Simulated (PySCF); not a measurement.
**PBE/def2-TZVPP (core potential) run of CsF (SMILES [F][Cs])**

What is the vertical singlet–triplet gap of CsF at PBE/def2-TZVPP (core potential)? The job is set up through a Python script.

The results are computed with PySCF 2.14.0.

4 further runs of the same task are left out: 4 set aside as unsound or not needed. Runs told in other sessions of the task aren't counted.

## Step 1: The structure to begin with

CsF has 2 atoms, charge 0, and is taken as a singlet. SMILES: `[F][Cs]`. Geometry: the measured bond length.

Bond lengths: F1–Cs2 2.345 Å.

## Step 2: A single-point energy at PBE/def2-TZVPP (core potential)

File job.py:

```python
from pyscf import gto, dft

mol = gto.M(
    atom=[
    ('F', (0.000000, 0.000000, 0.000000)),
    ('Cs', (0.000000, 0.000000, 2.345351)),
],
    charge=0,
    basis='def2-tzvpp',
    ecp={'Cs': 'def2-svp'},
    verbose=4,
    max_memory=1860,
)

mf = dft.RKS(mol)
mf.xc = 'pbe'
mf.conv_tol = 1e-10
mf.grids.level = 5
mf.kernel()
if not mf.converged:
    mf = mf.newton().run(mf.mo_coeff, mf.mo_occ)

e_tot = mf.e_tot
print('E(%s) = %.9f' % ('PBE', e_tot))
```

Run with:

```sh
$ OMP_NUM_THREADS=1 python job.py
```

The program printed:

```text
PySCF version 2.14.0

[INPUT] num. atoms = 2
[INPUT] num. electrons = 18
[INPUT] charge = 0
[INPUT] spin (= nelec alpha-beta = 2S) = 0
[INPUT] symmetry False subgroup None
[INPUT] Mole.unit = angstrom
[INPUT] Symbol           X                Y                Z      unit          X                Y                Z       unit  Magmom
[INPUT]  1 F      0.000000000000   0.000000000000   0.000000000000 AA    0.000000000000   0.000000000000   0.000000000000 Bohr   0.0
[INPUT]  2 Cs     0.000000000000   0.000000000000   2.345351000000 AA    0.000000000000   0.000000000000   4.432071055975 Bohr   0.0

nuclear repulsion = 18.2758802774169
number of shells = 23
number of NR pGTOs = 93
number of NR cGTOs = 67
basis = def2-tzvpp
ecp = {'Cs': 'def2-svp'}

[... 58 lines left out ...]
converged SCF energy = -120.012122527386
E(PBE) = -120.012122527
```

Run time: 4.5 s. Hardware: 1 thread of Arm Neoverse V1, shared host; peak memory 0.31 GiB.

## Step 3: The triplet

File run.py:

```python
from pyscf import gto, dft

molecule = gto.M(
    atom='F 0.000000 0.000000 0.000000; Cs 0.000000 0.000000 2.345351',
    verbose=4,
    basis='def2-tzvpp',
    spin=2,
    ecp={'Cs': 'def2-svp'},
    max_memory=1860,
)

ks = dft.UKS(molecule, xc='pbe')
ks.conv_tol = 1e-10
ks.grids.level = 5
ks.kernel()
if not ks.converged:
    ks = ks.newton().run(ks.mo_coeff, ks.mo_occ)

e_tot = ks.e_tot
print(f'total energy: {e_tot:.8f} hartree')
```

Run with:

```sh
$ OMP_NUM_THREADS=1 python run.py
```

The program printed:

```text
PySCF version 2.14.0

[INPUT] num. atoms = 2
[INPUT] num. electrons = 18
[INPUT] charge = 0
[INPUT] spin (= nelec alpha-beta = 2S) = 2
[INPUT] symmetry False subgroup None
[INPUT] Mole.unit = angstrom
[INPUT] Symbol           X                Y                Z      unit          X                Y                Z       unit  Magmom
[INPUT]  1 F      0.000000000000   0.000000000000   0.000000000000 AA    0.000000000000   0.000000000000   0.000000000000 Bohr   0.0
[INPUT]  2 Cs     0.000000000000   0.000000000000   2.345351000000 AA    0.000000000000   0.000000000000   4.432071055975 Bohr   0.0

nuclear repulsion = 18.2758802774169
number of shells = 23
number of NR pGTOs = 93
number of NR cGTOs = 67
basis = def2-tzvpp
ecp = {'Cs': 'def2-svp'}

[... 37 lines left out ...]
[... the frontier-level lines of each cycle are left out ...]
[... 5 lines left out ...]
[... 5 lines left out ...]
[... 5 lines left out ...]
[... 5 lines left out ...]
[... 5 lines left out ...]
[... 5 lines left out ...]
[... 5 lines left out ...]

cycle= 8 E= -119.808738132681  delta_E= -6.63e-08  |g|= 8.78e-05  |ddm|= 0.000561


cycle= 9 E= -119.808738137259  delta_E= -4.58e-09  |g|= 4.28e-06  |ddm|= 0.000146


cycle= 10 E= -119.808738137305  delta_E= -4.63e-11  |g|= 1.12e-06  |ddm|= 3.48e-05


Extra cycle  E= -119.808738137308  delta_E= -2.7e-12  |g|= 7.38e-07  |ddm|= 8.61e-06
converged SCF energy = -119.808738137308  <S^2> = 2.0016808  2S+1 = 3.0011203
total energy: -119.80873814 hartree
```

Run time: 6.6 s. Hardware: 1 thread of Arm Neoverse V1, shared host; peak memory 0.32 GiB.

## Step 4: What came out

Level: PBE/def2-TZVPP (core potential).

| quantity | value |
| --- | --- |
| singlet: total energy | -120.01212 Eh |
| singlet: dipole moment | 7.23 D |
| singlet: HOMO energy | -4.83 eV |
| singlet: LUMO energy | -1.26 eV |
| singlet: HOMO–LUMO gap | 3.57 eV |
| triplet: total energy | -119.80874 Eh |
| triplet: dipole moment | 0.38 D |
| triplet: HOMO energy (highest over α and β) | -2.28 eV |
| triplet: ⟨S²⟩ | 2.002 |
| vertical energy of the triplet above the singlet | 5.534 eV |

At this shape the triplet lies 5.53 eV (128 kcal/mol) above the singlet.
